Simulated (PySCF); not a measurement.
**C₃H₆BGa: NMR shifts at several levels of theory**

How much do the NMR shifts of C₃H₆BGa (`B[CH2][GaH][C]#C`) depend on the level of theory, and what does each level cost?

The runs use PySCF 2.14.0, with density-fitted response routines of our own; the level of theory stands in each step. All values are computed, except where a source is named. Atoms count from 0, in the outputs and in this text.

## (1) Starting geometry

11 atoms, charge 0, multiplicity 1; geometry from: GFN2-xTB. The atoms were then displaced at random by about 0.01 Å, so the start is not that level's minimum.

Bonds of the start (Å): B0–C1 1.51, C1–Ga2 2.05, Ga2–C3 2.02, C3–C4 1.18, B0–H5 1.20, B0–H6 1.17, C1–H7 1.08, C1–H8 1.11, Ga2–H9 1.58, C4–H10 1.05.

## (2) Relaxing the molecule at PBE0-D3(BJ)/def2-SVP

The job: settings as JSON, then the geometry in Å.

```
{"job": {"xc": "PBE0", "basis": "def2-SVP", "d3": "d3bj", "grid": 1, "shake": 0.01, "kind": "geom"}, "charge": 0, "multiplicity": 1}
B     -1.916620     0.566030     0.107150
C     -1.102950     0.175340     1.316890
Ga     0.305820    -0.959270     0.353960
C      2.062060    -0.201300    -0.285780
C      3.067990     0.266140    -0.679280
H     -1.656770     1.555330    -0.515340
H     -2.820320    -0.083420    -0.257080
H     -1.553220    -0.475950     2.048120
H     -0.531160     0.973590     1.843050
H      0.210120    -2.520820     0.135630
H      3.973170     0.678490    -1.003140
```

On the command line:

```console
OMP_NUM_THREADS=1 python probes_run.py task.json out
```

The driver reads the jobs from task.json and runs them one after another.

The log of the run:

```text
step   0  E = -2066.74726734  max force = 0.110833
step   1  E = -2066.75838078  max force = 0.007040
step   2  E = -2066.75896062  max force = 0.001371
step   3  E = -2066.75905410  max force = 0.000778
step   4  E = -2066.75909157  max force = 0.000953
step   5  E = -2066.75910078  max force = 0.000669
step   6  E = -2066.75910852  max force = 0.000533
step   7  E = -2066.75911064  max force = 0.000240
optimisation converged
```

Wall time 46 s (1 thread of Arm Neoverse V1, shared host); peak memory 0.49 GiB.

Along the way:

```
step  energy from step 0 (eV)  largest force component (eV/Å)
   0                   0.0000                          5.6993
   1                  -0.3024                          0.3620
   2                  -0.3182                          0.0705
   3                  -0.3207                          0.0400
   4                  -0.3218                          0.0490
   5                  -0.3220                          0.0344
   6                  -0.3222                          0.0274
   7                  -0.3223                          0.0123
```

Close pairs (by a distance rule), those that changed most:

```csv
bond,before (Å),after (Å),change (Å)
Ga2–C3,2.017,1.915,-0.102
C1–Ga2,2.049,1.995,-0.054
C3–C4,1.177,1.221,+0.044
B0–H6,1.171,1.213,+0.042
C4–H10,1.046,1.076,+0.030
C1–H7,1.078,1.101,+0.023
Ga2–H9,1.580,1.560,-0.019
B0–C1,1.509,1.524,+0.015
```

The next job starts from the end point, and lists it.

| at the end point | value |
| --- | --- |
| point group (found at 0.08 Å tolerance) | C1 |
| rotational constants (GHz, main isotopes) | 6.644, 1.997, 1.693 |
| dipole moment (D) | 1.36 |

## (3) NMR shieldings: HF/pcSseg-2

The job: settings as JSON, then the geometry in Å.

```
{"job": {"kind": "nmr", "xc": "HF", "basis": "pcSseg-2", "pop": false}, "charge": 0, "multiplicity": 1}
B     -1.895368     0.587182     0.112510
C     -1.007246     0.155964     1.273726
Ga     0.325599    -1.015340     0.361511
C      1.948103    -0.202603    -0.250227
C      2.980363     0.322245    -0.635852
H     -1.627510     1.569969    -0.544020
H     -2.836664    -0.094799    -0.233143
H     -1.466499    -0.520448     2.011244
H     -0.384832     0.940082     1.730542
H      0.112772    -2.554261     0.215349
H      3.889458     0.786250    -0.977260
```

With the program's defaults for keys left out, this is: GIAO HF/pcSseg-2 NMR shielding, non-relativistic, gas phase.

The log of the run:

```text
final grid: 90360 points
cycle   1  E = -2064.9412874128  dE = -1.295e-01  |g| = 6.713e-01  |ddm| = 2.696e+00
cycle   2  E = -2065.0013434659  dE = -6.006e-02  |g| = 4.915e-01  |ddm| = 7.083e-01
cycle   3  E = -2065.0173445944  dE = -1.600e-02  |g| = 8.109e-02  |ddm| = 1.689e-01
cycle   4  E = -2065.0191862992  dE = -1.842e-03  |g| = 1.251e-02  |ddm| = 1.292e-01
cycle   5  E = -2065.0192718406  dE = -8.554e-05  |g| = 4.932e-03  |ddm| = 2.923e-02
cycle   6  E = -2065.0192820725  dE = -1.023e-05  |g| = 1.992e-03  |ddm| = 1.014e-02
cycle   7  E = -2065.0192852147  dE = -3.142e-06  |g| = 1.092e-03  |ddm| = 3.723e-03
cycle   8  E = -2065.0192865071  dE = -1.292e-06  |g| = 4.392e-04  |ddm| = 2.236e-03
cycle   9  E = -2065.0192868604  dE = -3.534e-07  |g| = 2.017e-04  |ddm| = 1.038e-03
cycle  10  E = -2065.0192869445  dE = -8.406e-08  |g| = 7.236e-05  |ddm| = 5.299e-04
cycle  11  E = -2065.0192869531  dE = -8.633e-09  |g| = 2.383e-05  |ddm| = 2.048e-04
cycle  12  E = -2065.0192869539  dE = -7.458e-10  |g| = 8.381e-06  |ddm| = 7.559e-05
converged SCF energy = -2065.0192869539

GIAO shielding tensors (ppm)
atom      isotropic    diamagn.    paramagn.     s11        s22        s33       span
  0 B       43.469     189.691    -146.222    -32.108     24.842    137.673    169.782
  1 C      147.048     241.731     -94.682     59.369    171.211    210.564    151.195
  2 Ga    1415.717    2641.782   -1226.066   1200.019   1509.207   1537.924    337.905
  3 C       96.003     253.275    -157.272    -10.878     -6.445    305.333    316.211
  4 C       71.048     261.472    -190.424     -6.632     -2.468    222.244    228.876
  5 H       25.188      30.248      -5.061     19.710     26.403     29.450      9.739
  6 H       25.174      29.005      -3.831     19.959     26.622     28.941      8.982
  7 H       29.007      28.110       0.897     26.307     26.656     34.059      7.753
  8 H       28.940      30.147      -1.208     26.034     27.159     33.627      7.593
  9 H       26.559      29.798      -3.238     21.120     21.600     36.958     15.839
 10 H       28.541      32.708      -4.167     23.955     24.278     37.392     13.437
```

Run time: 28 s. Hardware: 1 thread of Arm Neoverse V1, shared host; peak memory 1.1 GiB.

The references, computed at this level on geometries of the same kind, shield at (ppm): ¹H TMS 31.68, ¹³C TMS 191.5, ¹¹B BF3·OEt2 114.5, ⁷¹Ga GaH4- 1831. Their shielding less the atom's gives the shift. The references are single molecules in the gas phase. Shifts against hydride references such as AlH4− lie on their own scale. Atoms listed in one row are averaged.

```
 atoms                                environment  σ (ppm)  δ (ppm)
    C4                     terminal alkyne carbon     71.0    120.4
    C3                              alkyne carbon     96.0     95.5
    C1                 sp3 CH2 bonded to B and Ga    147.0     44.4
H5, H6            hydrogen on a boron bonded to C    25.18     6.50
    H9             hydrogen on a Ga bonded to 2 C    26.56     5.12
   H10       hydrogen on a terminal alkyne carbon    28.54     3.14
H7, H8  hydrogen on an sp3 CH2 bonded to B and Ga    28.97     2.71
    B0                     boron bonded to C, 2 H     43.5     71.0
   Ga2                        Ga bonded to 2 C, H     1416      415
```

## (4) Nuclear shieldings: LDA/pcSseg-2

Same as in step 3 but for these lines:

```diff
@@ -1,2 +1,2 @@
-{"job": {"kind": "nmr", "xc": "HF", "basis": "pcSseg-2", "pop": false}, "charge": 0, "multiplicity": 1}
+{"job": {"kind": "nmr", "xc": "LDA", "basis": "pcSseg-2", "pop": false}, "charge": 0, "multiplicity": 1}
 B     -1.895368     0.587182     0.112510
```

With the program's defaults for keys left out, this is: GIAO LDA/pcSseg-2 NMR shielding, non-relativistic, gas phase.

The log of the run:

```text
coarse grid: 42968 points
cycle   1  E = -2062.9674948346  dE = -2.591e-01  |g| = 1.746e+00  |ddm| = 2.990e+00
cycle   2  E = -2062.1797246275  dE =  7.878e-01  |g| = 3.031e+00  |ddm| = 2.066e+00
cycle   3  E = -2063.2121049941  dE = -1.032e+00  |g| = 2.731e-01  |ddm| = 1.662e+00
cycle   4  E = -2063.1936382856  dE =  1.847e-02  |g| = 3.866e-01  |ddm| = 4.813e-01
cycle   5  E = -2063.2330021443  dE = -3.936e-02  |g| = 9.034e-02  |ddm| = 2.719e-01
cycle   6  E = -2063.2353001697  dE = -2.298e-03  |g| = 1.441e-02  |ddm| = 1.004e-01
cycle   7  E = -2063.2353404000  dE = -4.023e-05  |g| = 4.378e-03  |ddm| = 1.537e-02
cycle   8  E = -2063.2353447354  dE = -4.335e-06  |g| = 1.294e-03  |ddm| = 4.476e-03
final grid: 90360 points
cycle   9  E = -2063.2353652604  dE =  1.216e-06  |g| = 2.575e-03  |ddm| = 4.457e-03
cycle  10  E = -2063.2353557907  dE =  9.470e-06  |g| = 6.592e-03  |ddm| = 5.723e-03
cycle  11  E = -2063.2353663193  dE = -1.053e-05  |g| = 1.578e-03  |ddm| = 4.472e-03
cycle  12  E = -2063.2353669882  dE = -6.689e-07  |g| = 1.644e-04  |ddm| = 1.019e-03
cycle  13  E = -2063.2353669959  dE = -7.735e-09  |g| = 1.444e-05  |ddm| = 1.890e-04
cycle  14  E = -2063.2353669960  dE = -5.457e-11  |g| = 1.994e-06  |ddm| = 1.530e-05
converged SCF energy = -2063.2353669960

GIAO shielding tensors (ppm)
atom      isotropic    diamagn.    paramagn.     s11        s22        s33       span
  0 B        8.179     191.778    -183.599    -72.345    -33.747    130.628    202.974
  1 C      103.139     244.612    -141.474    -14.758    129.456    194.717    209.475
  2 Ga    1022.506    2641.286   -1618.780    692.263   1090.765   1284.488    592.225
  3 C       66.531     255.364    -188.833    -45.096    -32.589    277.277    322.373
  4 C       60.832     260.512    -199.680    -11.213     -6.860    200.570    211.783
  5 H       23.233      29.309      -6.077     16.163     25.414     28.120     11.957
  6 H       23.155      28.708      -5.553     16.394     25.632     27.439     11.045
  7 H       26.274      27.956      -1.682     23.271     25.119     30.432      7.162
  8 H       26.257      29.477      -3.220     23.223     24.569     30.979      7.756
  9 H       24.023      27.811      -3.788     18.901     19.321     33.847     14.945
 10 H       27.771      32.118      -4.347     23.769     24.299     35.245     11.476
```

It took 47 s on 1 thread of Arm Neoverse V1, shared host; peak memory 0.94 GiB.

Key values: δ C4 119.5, C3 113.8, C1 77.1, B0 82.8, H5 7.58, H9 6.75 ppm (means over like atoms).

## (5) Shielding tensors: PBE/pcSseg-2

Same as in step 4 but for these lines:

```diff
@@ -1,2 +1,2 @@
-{"job": {"kind": "nmr", "xc": "LDA", "basis": "pcSseg-2", "pop": false}, "charge": 0, "multiplicity": 1}
+{"job": {"kind": "nmr", "xc": "PBE", "basis": "pcSseg-2", "pop": false}, "charge": 0, "multiplicity": 1}
 B     -1.895368     0.587182     0.112510
```

Method: GIAO PBE/pcSseg-2 NMR shielding, non-relativistic, gas phase.

The log of the run:

```text
coarse grid: 42968 points
cycle   1  E = -2066.8964400328  dE = -2.566e-01  |g| = 1.637e+00  |ddm| = 2.493e+00
cycle   2  E = -2066.2085517961  dE =  6.879e-01  |g| = 2.829e+00  |ddm| = 1.922e+00
cycle   3  E = -2067.1256405552  dE = -9.171e-01  |g| = 2.558e-01  |ddm| = 1.502e+00
cycle   4  E = -2067.1041112281  dE =  2.153e-02  |g| = 3.879e-01  |ddm| = 4.263e-01
cycle   5  E = -2067.1443868521  dE = -4.028e-02  |g| = 6.741e-02  |ddm| = 2.576e-01
cycle   6  E = -2067.1457551158  dE = -1.368e-03  |g| = 1.356e-02  |ddm| = 8.385e-02
cycle   7  E = -2067.1457935219  dE = -3.841e-05  |g| = 4.022e-03  |ddm| = 1.536e-02
cycle   8  E = -2067.1457977157  dE = -4.194e-06  |g| = 1.697e-03  |ddm| = 5.118e-03
final grid: 90360 points
cycle   9  E = -2067.1458405433  dE =  2.277e-06  |g| = 3.496e-03  |ddm| = 5.755e-03
cycle  10  E = -2067.1458257902  dE =  1.475e-05  |g| = 8.333e-03  |ddm| = 7.494e-03
cycle  11  E = -2067.1458424605  dE = -1.667e-05  |g| = 2.136e-03  |ddm| = 5.581e-03
cycle  12  E = -2067.1458436501  dE = -1.190e-06  |g| = 1.020e-04  |ddm| = 1.355e-03
cycle  13  E = -2067.1458436530  dE = -2.984e-09  |g| = 1.862e-05  |ddm| = 1.166e-04
cycle  14  E = -2067.1458436531  dE = -1.055e-10  |g| = 3.731e-06  |ddm| = 1.902e-05
converged SCF energy = -2067.1458436531

GIAO shielding tensors (ppm)
atom      isotropic    diamagn.    paramagn.     s11        s22        s33       span
  0 B       17.126     191.858    -174.732    -61.186    -16.560    129.125    190.311
  1 C      111.452     243.423    -131.971      4.723    136.261    193.372    188.649
  2 Ga    1118.185    2641.417   -1523.232    835.015   1200.678   1318.863    483.848
  3 C       73.706     258.999    -185.293    -33.865    -23.810    278.792    312.657
  4 C       67.426     264.169    -196.743     -4.819     -1.478    208.574    213.393
  5 H       23.987      30.095      -6.108     17.346     25.932     28.683     11.336
  6 H       23.924      29.129      -5.205     17.587     26.139     28.045     10.458
  7 H       27.095      27.997      -0.902     24.239     25.715     31.332      7.093
  8 H       27.070      29.843      -2.773     24.299     25.224     31.688      7.389
  9 H       24.862      28.457      -3.595     19.693     20.096     34.797     15.104
 10 H       28.225      32.045      -3.820     24.040     24.561     36.074     12.034
```

It took 54 s on 1 thread of Arm Neoverse V1, shared host; peak memory 0.93 GiB.

Key values: δ C4 112.0, C3 105.7, C1 67.9, B0 75.6, H5 7.22, H9 6.32 ppm (means over like atoms).

## (6) Nuclear shieldings: BLYP/pcSseg-2

Same as in step 5 but for these lines:

```diff
@@ -1,2 +1,2 @@
-{"job": {"kind": "nmr", "xc": "PBE", "basis": "pcSseg-2", "pop": false}, "charge": 0, "multiplicity": 1}
+{"job": {"kind": "nmr", "xc": "BLYP", "basis": "pcSseg-2", "pop": false}, "charge": 0, "multiplicity": 1}
 B     -1.895368     0.587182     0.112510
```

Method: GIAO BLYP/pcSseg-2 NMR shielding, non-relativistic, gas phase.

The log of the run:

```text
coarse grid: 42968 points
cycle   1  E = -2067.3892042591  dE = -2.392e-01  |g| = 1.678e+00  |ddm| = 2.462e+00
cycle   2  E = -2066.5818640102  dE =  8.073e-01  |g| = 2.962e+00  |ddm| = 2.069e+00
cycle   3  E = -2067.6290793708  dE = -1.047e+00  |g| = 2.933e-01  |ddm| = 1.647e+00
cycle   4  E = -2067.6082321568  dE =  2.085e-02  |g| = 4.202e-01  |ddm| = 4.844e-01
cycle   5  E = -2067.6547154755  dE = -4.648e-02  |g| = 8.658e-02  |ddm| = 2.886e-01
cycle   6  E = -2067.6569068063  dE = -2.191e-03  |g| = 1.751e-02  |ddm| = 1.049e-01
cycle   7  E = -2067.6569708048  dE = -6.400e-05  |g| = 5.263e-03  |ddm| = 1.972e-02
cycle   8  E = -2067.6569780507  dE = -7.246e-06  |g| = 2.397e-03  |ddm| = 6.666e-03
final grid: 90360 points
cycle   9  E = -2067.6570013084  dE =  4.552e-06  |g| = 4.952e-03  |ddm| = 6.627e-03
cycle  10  E = -2067.6569728956  dE =  2.841e-05  |g| = 1.166e-02  |ddm| = 1.029e-02
cycle  11  E = -2067.6570050856  dE = -3.219e-05  |g| = 2.968e-03  |ddm| = 7.793e-03
cycle  12  E = -2067.6570073680  dE = -2.282e-06  |g| = 1.523e-04  |ddm| = 1.852e-03
cycle  13  E = -2067.6570073741  dE = -6.161e-09  |g| = 3.111e-05  |ddm| = 1.447e-04
cycle  14  E = -2067.6570073744  dE = -2.638e-10  |g| = 2.944e-06  |ddm| = 2.962e-05
converged SCF energy = -2067.6570073744

GIAO shielding tensors (ppm)
atom      isotropic    diamagn.    paramagn.     s11        s22        s33       span
  0 B       16.553     190.287    -173.734    -61.362    -14.491    125.511    186.873
  1 C      107.204     241.287    -134.083      0.300    132.749    188.563    188.263
  2 Ga    1091.044    2640.083   -1549.039    787.916   1178.651   1306.565    518.649
  3 C       69.234     259.526    -190.292    -40.556    -29.634    277.891    318.447
  4 C       64.989     261.827    -196.839     -6.513     -3.554    205.033    211.546
  5 H       24.422      30.167      -5.745     17.958     26.280     29.029     11.071
  6 H       24.361      29.342      -4.982     18.205     26.494     28.383     10.178
  7 H       27.449      28.456      -1.007     24.666     26.151     31.529      6.863
  8 H       27.436      30.031      -2.595     24.734     25.651     31.922      7.189
  9 H       25.018      28.368      -3.350     19.832     20.305     34.918     15.086
 10 H       28.360      32.408      -4.047     24.292     24.801     35.988     11.696
```

Run time: 54 s. Hardware: 1 thread of Arm Neoverse V1, shared host; peak memory 1.1 GiB.

Key values: δ C4 110.0, C3 105.8, C1 67.8, B0 74.6, H5 6.98, H9 6.36 ppm (means over like atoms).

## (7) Shielding tensors: BP86/pcSseg-2

Same as in step 6 but for these lines:

```diff
@@ -1,2 +1,2 @@
-{"job": {"kind": "nmr", "xc": "BLYP", "basis": "pcSseg-2", "pop": false}, "charge": 0, "multiplicity": 1}
+{"job": {"kind": "nmr", "xc": "BP86", "basis": "pcSseg-2", "pop": false}, "charge": 0, "multiplicity": 1}
 B     -1.895368     0.587182     0.112510
```

With the program's defaults for keys left out, this is: GIAO BP86/pcSseg-2 NMR shielding, non-relativistic, gas phase.

The log of the run:

```text
coarse grid: 42968 points
cycle   1  E = -2067.6593078969  dE = -2.531e-01  |g| = 1.632e+00  |ddm| = 2.463e+00
cycle   2  E = -2066.9772646963  dE =  6.820e-01  |g| = 2.829e+00  |ddm| = 1.989e+00
cycle   3  E = -2067.8861907637  dE = -9.089e-01  |g| = 2.577e-01  |ddm| = 1.535e+00
cycle   4  E = -2067.8645628083  dE =  2.163e-02  |g| = 3.890e-01  |ddm| = 4.453e-01
cycle   5  E = -2067.9052974307  dE = -4.073e-02  |g| = 6.535e-02  |ddm| = 2.628e-01
cycle   6  E = -2067.9065918518  dE = -1.294e-03  |g| = 1.372e-02  |ddm| = 8.661e-02
cycle   7  E = -2067.9066312389  dE = -3.939e-05  |g| = 4.390e-03  |ddm| = 1.614e-02
cycle   8  E = -2067.9066365457  dE = -5.307e-06  |g| = 1.793e-03  |ddm| = 5.580e-03
final grid: 90360 points
cycle   9  E = -2067.9066631925  dE =  2.473e-06  |g| = 3.591e-03  |ddm| = 5.929e-03
cycle  10  E = -2067.9066491439  dE =  1.405e-05  |g| = 8.325e-03  |ddm| = 7.557e-03
cycle  11  E = -2067.9066653044  dE = -1.616e-05  |g| = 2.153e-03  |ddm| = 5.693e-03
cycle  12  E = -2067.9066665191  dE = -1.215e-06  |g| = 1.124e-04  |ddm| = 1.375e-03
cycle  13  E = -2067.9066665225  dE = -3.383e-09  |g| = 2.143e-05  |ddm| = 1.162e-04
cycle  14  E = -2067.9066665227  dE = -1.310e-10  |g| = 3.324e-06  |ddm| = 2.345e-05
converged SCF energy = -2067.9066665227

GIAO shielding tensors (ppm)
atom      isotropic    diamagn.    paramagn.     s11        s22        s33       span
  0 B       19.072     191.705    -172.634    -58.106    -13.595    128.916    187.022
  1 C      111.426     243.105    -131.680      4.800    136.607    192.870    188.070
  2 Ga    1100.528    2641.340   -1540.812    805.646   1184.690   1311.249    505.603
  3 C       73.877     257.947    -184.070    -33.733    -23.255    278.619    312.352
  4 C       67.349     261.941    -194.591     -4.491     -1.022    207.560    212.051
  5 H       24.114      30.089      -5.975     17.580     26.002     28.760     11.180
  6 H       24.053      29.117      -5.064     17.823     26.212     28.125     10.301
  7 H       27.179      28.053      -0.874     24.341     25.795     31.402      7.060
  8 H       27.156      29.859      -2.703     24.401     25.308     31.759      7.358
  9 H       24.830      28.489      -3.658     19.648     20.093     34.749     15.100
 10 H       28.233      32.411      -4.178     24.083     24.600     36.015     11.932
```

Run time: 54 s. Hardware: 1 thread of Arm Neoverse V1, shared host; peak memory 1.1 GiB.

In short: δ C4 111.8, C3 105.3, C1 67.7, B0 74.3, H5 7.15, H9 6.40 ppm (means over like atoms).

## (8) NMR shieldings: OPBE/pcSseg-2

Same as in step 7 but for these lines:

```diff
@@ -1,2 +1,2 @@
-{"job": {"kind": "nmr", "xc": "BP86", "basis": "pcSseg-2", "pop": false}, "charge": 0, "multiplicity": 1}
+{"job": {"kind": "nmr", "xc": "OPBE", "basis": "pcSseg-2", "pop": false}, "charge": 0, "multiplicity": 1}
 B     -1.895368     0.587182     0.112510
```

With the program's defaults for keys left out, this is: GIAO OPBE/pcSseg-2 NMR shielding, non-relativistic, gas phase.

The log of the run:

```text
coarse grid: 42968 points
cycle   1  E = -2067.9319930785  dE = -3.358e-01  |g| = 1.251e+00  |ddm| = 2.573e+00
cycle   2  E = -2067.5719098028  dE =  3.601e-01  |g| = 2.038e+00  |ddm| = 1.607e+00
cycle   3  E = -2068.0991922542  dE = -5.273e-01  |g| = 1.721e-01  |ddm| = 1.146e+00
cycle   4  E = -2068.0943573136  dE =  4.835e-03  |g| = 1.954e-01  |ddm| = 2.140e-01
cycle   5  E = -2068.1043938445  dE = -1.004e-02  |g| = 3.896e-02  |ddm| = 1.398e-01
cycle   6  E = -2068.1047685554  dE = -3.747e-04  |g| = 9.711e-03  |ddm| = 3.547e-02
cycle   7  E = -2068.1047901472  dE = -2.159e-05  |g| = 3.713e-03  |ddm| = 9.427e-03
cycle   8  E = -2068.1047939593  dE = -3.812e-06  |g| = 8.293e-04  |ddm| = 3.837e-03
final grid: 90360 points
cycle   9  E = -2068.1048807702  dE =  1.982e-07  |g| = 1.382e-03  |ddm| = 6.333e-03
cycle  10  E = -2068.1048788517  dE =  1.919e-06  |g| = 3.034e-03  |ddm| = 3.100e-03
cycle  11  E = -2068.1048810909  dE = -2.239e-06  |g| = 8.818e-04  |ddm| = 2.138e-03
cycle  12  E = -2068.1048812980  dE = -2.071e-07  |g| = 1.018e-04  |ddm| = 6.514e-04
cycle  13  E = -2068.1048813006  dE = -2.622e-09  |g| = 1.332e-05  |ddm| = 9.006e-05
cycle  14  E = -2068.1048813006  dE = -2.638e-11  |g| = 5.825e-06  |ddm| = 1.493e-05
converged SCF energy = -2068.1048813006

GIAO shielding tensors (ppm)
atom      isotropic    diamagn.    paramagn.     s11        s22        s33       span
  0 B       26.497     193.984    -167.487    -48.883     -4.052    132.427    181.310
  1 C      126.179     246.066    -119.887     32.757    147.199    198.581    165.824
  2 Ga    1218.166    2645.812   -1427.645    996.850   1307.937   1349.713    352.863
  3 C       85.894     259.549    -173.655    -14.782     -9.252    281.716    296.498
  4 C       78.258     270.452    -192.194      4.543      6.807    223.423    218.880
  5 H       24.059      30.771      -6.712     17.606     25.893     28.677     11.071
  6 H       24.011      29.299      -5.288     17.842     26.087     28.105     10.262
  7 H       27.400      27.394       0.006     24.622     25.631     31.946      7.324
  8 H       27.339      29.977      -2.638     24.718     25.274     32.024      7.306
  9 H       25.337      29.187      -3.850     20.194     20.388     35.429     15.234
 10 H       28.477      31.554      -3.077     23.929     24.432     37.070     13.141
```

Wall time 54 s (1 thread of Arm Neoverse V1, shared host); peak memory 1.1 GiB.

This run: δ C4 106.2, C3 98.5, C1 58.2, B0 71.2, H5 7.16, H9 5.86 ppm (means over like atoms).

(Part 1 of 2 ends here.)
